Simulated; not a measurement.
# Ti3Ga: what a guessed cell relaxes into, part 2 of 2

Aim: relax a trial structure of Ti3Ga and see where it ends, then test the end with a random kick.

DFT PBE, scalar-relativistic, plane waves, PAW. Earlier steps stand in the parts before.

### 6 Final relaxation

The end of the coarse run is made exact in the group found at a tolerance of 0.06 Å and reduced to its primitive cell.

input.yaml reads:

```yaml
crystal:
  lattice:
    - [-2.6315973721, 2.6315973721, 2.6315973721]
    - [2.6315973721, -2.6315973721, 2.6315973721]
    - [2.6315973721, 2.6315973721, -2.6315973721]
  atoms:
    - { symbol: Ti, position: [0.0, 0.5, 0.5] }
    - { symbol: Ti, position: [0.5, 0.0, 0.5] }
    - { symbol: Ti, position: [0.5, 0.5, 0.0] }
    - { symbol: Ga, position: [0.0, 0.0, 0.0] }
basis:
  ecutwfc: 420
kpoints:
  mp_grid: { grid: [12, 12, 12] }
hamiltonian:
  xc: pbe
scf:
  occupations: { method: gaussian, width: 0.1 }
output:
  forces: true
  stress: true
  eigenvalues: true
  write_density: true
  write_potential: true
  elf: true
  volumetric_format: npy
relax:
  adjacent_minimum: "off"
  f_tol: 0.01
  max_steps: 80
  cell: { stress_tol: 0.05 }
```

Launch:

```console
$ dft run input.yaml --threads 1 --pin off --max-ram 2560MiB --backend cpu --events-out ev --progress --plain --runs-dir out
```

The program printed, shortened:

```text
Warning: RAYON_NUM_THREADS=1 ignored (pool sized by the plan → 1); use --threads N
[...]
Pseudopotentials: kind: paw
Pseudopotential: Ti, paw, valence charge 12, recommended cutoff 420 eV (normal), Ti.paw
Pseudopotential: Ga, paw, valence charge 13, recommended cutoff 420 eV (normal), Ga.paw
Functional definition: PBE
[...]
Crystal: 4 atoms, lattice volume = 72.898 Å³
Basis set: ecut = 420 eV, 1433 PW (Γ), exchange–correlation on 64×64×64 points (8 copies of the dense FFT grid, shifted against one another)
Bands: 30, of which v1, the nominal top of the filled ones, is band 25 counted from 1 (24 counted from 0)
Symmetry: 48 space group operations
Space group: Im-3m (ITA 229), of the structure as read, at distance tolerance 4.2e-5 Å
k-points: 72 of 1728
[...]
SCF iter   1: F=—  HF=-11280.250610 eV  |F-HF|=—  |Δ(HF+E_count)|=         —  Δρ=4.65e-3  dr2=1.72e-2  ethr=1.77e-3  ⟨swp⟩=4.8  Hψ=8300  notcnv=0
[...]
        0.019181       0.000000      -0.000000
       -0.000000       0.019181      -0.000000
        0.000000      -0.000000       0.019181
  P = ⅓ Tr σ = 0.0192 GPa (0.192 kbar)
--- Band table (eV; the first three rows and the last of 72) ---
[...]
--- Relaxed structure (2 steps of the walk, 2 accepted, 1 SCFs on fresh bases) ---
  F+E_penalty+E_count = -11280.24806010 eV   max|allowed force component| = 8.222e-29 eV/Å   (the final SCF, on the basis selected at the relaxed cell)
  cell:  # Å, volume = 72.6585 Å³
    - [-2.6287069596631807, 2.6287069596631807, 2.6287069596631807]
    - [2.6287069596631807, -2.6287069596631807, 2.6287069596631807]
    - [2.6287069596631807, 2.6287069596631807, -2.6287069596631807]
  atoms:
    - { symbol: Ti, position: [1.940960912130555e-35, 0.49999999999999994, 0.49999999999999994] }
    - { symbol: Ti, position: [0.49999999999999994, -2.9778981726328254e-37, 0.49999999999999994] }
    - { symbol: Ti, position: [0.49999999999999994, 0.49999999999999994, 3.631778377759952e-36] }
    - { symbol: Ga, position: [-2.0249707573903162e-37, 4.6455211493071945e-37, 6.432260052886886e-37] }
```

It took 28 s on 1 thread of Intel Xeon Platinum 8259CL at 2.50GHz (Skylake/Cascade Lake), shared host; peak memory 0.51 GiB.

The steps of the relaxation:

| step | energy from step 1 (eV/cell) | largest force component (eV/Å) | pressure (GPa) | volume (Å³) |
| --- | --- | --- | --- | --- |
| 1 | 0.0000 | 0.0000 | -0.25 | 72.90 |
| 2 | -0.0002 | 0.0000 | 0.02 | 72.66 |
| 3 | -0.0002 | 0.0000 | 0.02 | 72.66 |

Step 1 is the start. Step 3 repeats the geometry before it on a plane-wave basis chosen anew for that cell, so its energy need not be comparable with the rows above.

Lengths and angles in the start's conventional setting:

|  | before | after | change |
| --- | --- | --- | --- |
| a (Å) | 5.263 | 5.257 | -0.1 % |
| b (Å) | 5.263 | 5.257 | -0.1 % |
| c (Å) | 5.263 | 5.257 | -0.1 % |
| volume (Å³/atom) | 18.22 | 18.16 | -0.3 % |
| shortest distance (Å) | 2.632 | 2.629 | -0.1 % |
| space group (0.01 Å) | Im-3m | Im-3m | same |

The run keeps the 48 symmetry operations of the start, so it could not have lowered the symmetry.

Axes a, b and c in the maps are those of this run's conventional cell (a, b, c = 5.257, 5.257, 5.257 Å).

Density in a lattice plane of the grid's cell (edges 5.26 and 5.26 Å, at 0.000 of the third edge), which holds Ti and Ga.

Ten even steps from ' ' (0.14 e/Å³) to '@' (52.00 e/Å³):
```
==--                  ......                  --
                                                
                                                
                                                
                                                
                                                
                                                
                                                
....                  ......                  ..
......              ..........              ....
....                  ......                  ..
                                                
                                                
                                                
                                                
                                                
                                                
                                                
==--                  ......                  --
@@++..              ..........              ..++
```
Columns run along the first of these edges and rows up along the second, over one cell in 24 and 20 even steps from the bottom left corner. Atoms in the plane (fractional): Ti at (0.50, 0.00), Ti at (0.50, 0.50), Ti at (0.00, 0.50), Ga at (0.00, 0.00).

ELF in the same plane.

Values, 12 rows by 12 columns:
```
0.07 0.18 0.34 0.31 0.19 0.60 0.55 0.60 0.19 0.31 0.34 0.18
0.32 0.34 0.45 0.39 0.14 0.25 0.47 0.25 0.14 0.39 0.45 0.34
0.29 0.31 0.39 0.44 0.32 0.29 0.32 0.29 0.32 0.44 0.39 0.31
0.40 0.19 0.14 0.32 0.18 0.26 0.47 0.26 0.18 0.32 0.14 0.19
0.59 0.60 0.25 0.29 0.26 0.57 0.55 0.58 0.26 0.29 0.25 0.60
0.01 0.55 0.47 0.32 0.47 0.55 0.01 0.55 0.47 0.32 0.47 0.55
0.59 0.60 0.25 0.29 0.26 0.58 0.55 0.57 0.26 0.29 0.25 0.60
0.40 0.19 0.14 0.32 0.18 0.26 0.47 0.26 0.18 0.32 0.14 0.19
0.29 0.31 0.39 0.44 0.32 0.29 0.32 0.29 0.32 0.44 0.39 0.31
0.32 0.34 0.45 0.39 0.14 0.25 0.47 0.25 0.14 0.39 0.45 0.34
0.07 0.18 0.34 0.31 0.19 0.60 0.55 0.60 0.19 0.31 0.34 0.18
0.51 0.07 0.32 0.29 0.40 0.59 0.01 0.59 0.40 0.29 0.32 0.07
```
Columns run along the first of these edges and rows up along the second, over one cell in 12 and 12 even steps from the bottom left corner. Atoms in the plane (fractional): Ti at (0.50, 0.00), Ti at (0.50, 0.50), Ti at (0.00, 0.50), Ga at (0.00, 0.00).

Both are smooth fields of the valence electrons: close to the nuclei they are not physical.

Outside the cores ELF peaks at 0.50 beside Ga, off the lines to its neighbours, 1.4 Å from Ga.

### 7 Variant: xc_grid 3

input.yaml reads:

```yaml
crystal:
  lattice:
    - [-2.6287069597, 2.6287069597, 2.6287069597]
    - [2.6287069597, -2.6287069597, 2.6287069597]
    - [2.6287069597, 2.6287069597, -2.6287069597]
  atoms:
    - { symbol: Ti, position: [0.0, 0.5, 0.5] }
    - { symbol: Ti, position: [0.5, 0.0, 0.5] }
    - { symbol: Ti, position: [0.5, 0.5, 0.0] }
    - { symbol: Ga, position: [0.0, 0.0, 0.0] }
basis:
  ecutwfc: 420
  xc_grid: 3
kpoints:
  mp_grid: { grid: [12, 12, 12] }
hamiltonian:
  xc: pbe
scf:
  occupations: { method: gaussian, width: 0.1 }
output:
  forces: true
  eigenvalues: true
  stress: true
```

Launch:

```console
$ dft run input.yaml --threads 1 --pin off --max-ram 2560MiB --backend cpu --events-out ev --progress --plain --runs-dir out
```

The program printed, shortened:

```text
Warning: RAYON_NUM_THREADS=1 ignored (pool sized by the plan → 1); use --threads N
[...]
Pseudopotentials: kind: paw
Pseudopotential: Ti, paw, valence charge 12, recommended cutoff 420 eV (normal), Ti.paw
Pseudopotential: Ga, paw, valence charge 13, recommended cutoff 420 eV (normal), Ga.paw
Functional definition: PBE
[...]
Crystal: 4 atoms, lattice volume = 72.659 Å³
Basis set: ecut = 420 eV, 1433 PW (Γ), exchange–correlation on 96×96×96 points (27 copies of the dense FFT grid, shifted against one another)
Bands: 30, of which v1, the nominal top of the filled ones, is band 25 counted from 1 (24 counted from 0)
Symmetry: 48 space group operations
Space group: Im-3m (ITA 229), of the structure as read, at distance tolerance 4.2e-5 Å
k-points: 72 of 1728
[...]
SCF iter   1: F=—  HF=-11280.250846 eV  |F-HF|=—  |Δ(HF+E_count)|=         —  Δρ=4.69e-3  dr2=1.78e-2  ethr=1.77e-3  ⟨swp⟩=4.8  Hψ=8209  notcnv=0
[...]
SCF iter   7: F=-11280.248062 eV  HF=-11280.248062 eV  |F-HF|=1.38e-9  |Δ(HF+E_count)|=   1.09e-7  Δρ=4.98e-6  dr2=1.22e-8  ethr=2.04e-10  ⟨swp⟩=6.3  Hψ=8210  notcnv=0
[...]
SCF converged after 7 iterations
Free energy (F): -11280.248062 eV
[...]
E sigma→0 (E₀):  -11280.235891 eV
Entropy (-TS):   -0.024341 eV (-6.085 meV/atom)
Fermi energy:    12.004617 eV
[...]
--- Forces (eV/Å), atoms counted from 1 ---
  atom   1  Ti     0.00000000    -0.00000000     0.00000000
  atom   2  Ti     0.00000000    -0.00000000    -0.00000000
  atom   3  Ti     0.00000000    -0.00000000     0.00000000
  atom   4  Ga    -0.00000000     0.00000000    -0.00000000
[...]
--- Stress (GPa, compression-positive) ---
        0.019114      -0.000000      -0.000000
        0.000000       0.019114       0.000000
        0.000000      -0.000000       0.019114
  P = ⅓ Tr σ = 0.0191 GPa (0.191 kbar)
--- Band table (eV; the first three rows and the last of 72) ---
[...]
```

Wall time 7.9 s (1 thread of Intel Xeon Platinum 8259CL at 2.50GHz (Skylake/Cascade Lake), shared host); peak memory 0.52 GiB.

```
    run     ending  energy change  pressure (GPa)  gap (eV)  force (eV/Å)  cycles   time
 step 6  converged              0             0.0      0.00          0.00       -   28 s
variant  converged   0.0 meV/atom             0.0      0.00          0.00       7  7.9 s
```

Changing the numerical grids leaves the energy as it was (0.0 meV/atom).

### 8 Kick test: the unmoved cell on a coarse mesh

input.yaml reads:

```yaml
crystal:
  lattice:
    - [2.6287069597, -2.6287069597, 2.6287069597]
    - [2.6287069597, 2.6287069597, -2.6287069597]
    - [0.0, 5.2574139193, 5.2574139193]
  atoms:
    - { symbol: Ti, position: [0.5, 0.5, 1.0] }
    - { symbol: Ti, position: [1.0, 1.0, 0.5] }
    - { symbol: Ti, position: [0.75, 0.25, 0.25] }
    - { symbol: Ti, position: [0.25, 0.75, 0.75] }
    - { symbol: Ti, position: [0.25, 0.75, 0.25] }
    - { symbol: Ti, position: [0.75, 0.25, 0.75] }
    - { symbol: Ga, position: [0.5, 0.5, 0.5] }
    - { symbol: Ga, position: [0.0, 0.0, 1.0] }
basis:
  ecutwfc: 420
kpoints:
  mp_grid: { grid: [6, 6, 4] }
hamiltonian:
  xc: pbe
scf:
  occupations: { method: gaussian, width: 0.2 }
  lower_state_search: "off"
output:
  forces: true
  stress: true
  eigenvalues: true
```

Launch:

```console
$ dft run input.yaml --threads 1 --pin off --max-ram 2560MiB --backend cpu --events-out ev --progress --plain --runs-dir out
```

The program printed, shortened:

```text
[...]
SCF converged after 8 iterations
Free energy (F): -22560.582220 eV
[...]
E sigma→0 (E₀):  -22560.481886 eV
Entropy (-TS):   -0.200668 eV (-25.084 meV/atom)
Fermi energy:    12.006487 eV
[...]
--- Forces (eV/Å), atoms counted from 1 ---
  atom   1  Ti     0.00000000    -0.00000000     0.00000000
  atom   2  Ti     0.00000000     0.00000000     0.00000000
  atom   3  Ti     0.00000000     0.00000000     0.00000000
  atom   4  Ti     0.00000000     0.00000000     0.00000000
  atom   5  Ti    -0.00000000     0.00000000     0.00000000
  atom   6  Ti    -0.00000000     0.00000000     0.00000000
  atom   7  Ga    -0.00000000     0.00000000     0.00000000
  atom   8  Ga     0.00000000     0.00000000     0.00000000
[...]
--- Stress (GPa, compression-positive) ---
       -0.012504       0.000000      -0.000000
        0.000000       0.151373       0.079791
       -0.000000       0.079791       0.151373
  P = ⅓ Tr σ = 0.0967 GPa (0.967 kbar)
--- Band table (eV; the first three rows and the last of 39) ---
[...]
```

It took 20 s on 1 thread of Intel Xeon Platinum 8259CL at 2.50GHz (Skylake/Cascade Lake), shared host; peak memory 0.62 GiB.

The cell holds 8 atoms, 2 times the relaxed one.

### 9 Outcome

This closing draws on all 2 parts. Changes of volume or cell count from the first structure of part 1.

| quantity | value |
| --- | --- |
| symmetry at the end (tolerance 0.05 Å) | space group Im-3m (No. 229) |
| conventional cell | a = 5.257 Å, b = 5.257 Å, c = 5.257 Å, α = 90.00°, β = 90.00°, γ = 90.00° |
| volume | 18.16 Å³/atom |
| energy over the elements | +0.45 eV/atom |
| gap on the mesh | none (metal) |

The space group Im-3m (No. 229) is kept, and the volume per atom shrinks by 2.1 % from the first guess. The formation energy is positive, so the separate elements lie lower. No finished test with a distortion of lower symmetry is shown, so the end may be a saddle point. Other magnetic orders were not searched.
